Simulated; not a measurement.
Crystal: BIr.

```
CELL_PARAMETERS angstrom
2.73593 0.00000 0.00000
0.00000 2.73593 0.00000
0.00000 0.00000 2.73593
ATOMIC_POSITIONS crystal
B 0.50000 0.50000 0.50000
Ir 0.00000 0.00000 0.00000
```

The cell was built by a generator and needn't be a form met in nature.

| Property | Result |
| --- | --- |
| Program | unnamed code |
| Task | single point |
| Functional | PBE |
| Potentials or basis | all-electron LAPW, scalar-relativistic |
| Cutoff | 278 eV (chosen from the basis error) |
| Basis error allowed | 0.001 eV/atom |
| k mesh | 10 × 10 × 10 |
| Occupations | fermi-dirac, width 0.05 eV |
| Spin | no spin polarisation |

On this cell: pressure 0.1 GPa; largest force zero by symmetry; band gap on the k mesh none (metal or under the smearing width).

The same run follows on a disturbed copy (atoms moved at random, drawn with an rms of 0.05 Å):

```xyz
2
Lattice="2.7359 0.0000 0.0000 0.0000 2.7359 0.0000 0.0000 0.0000 2.7359" Properties=species:S:1:pos:R:3 pbc="T T T"
B     1.3780    1.3961    1.3430
Ir   -0.0245    0.0327   -0.0483
```

Q: What does the disturbed cell give?

A: The energy (extrapolated to zero smearing) moves by -1.1 meV/atom; pressure 0.2 GPa; largest force 0.101 eV/Å; band gap on the k mesh none (metal or under the smearing width).

Forces in eV/Å, atoms in the order of the input:
```
B    0.084 -0.011  0.056
Ir  -0.084  0.011 -0.056
```

Stress tensor (GPa, compression positive):
```
 0.19 -0.05  0.23
-0.05  0.18 -0.03
 0.23 -0.03  0.18
```

The energy falls, though the first cell shows no forces: that form is unstable against this distortion, unless noise or another electronic state is at work.

Time and hardware: of two timed runs behind this (PBE single point; inputs of 2 atoms), the shorter needed 12 s of wall time and the longer 2.5 min, on one thread of Arm Neoverse V1. Launch command: `dft run input.yaml --threads 1 --pin off --max-ram 3072MiB --backend cpu --events-out ev --progress --plain --runs-dir out`. The hosts were shared, so the times are rough. The program was a development build.
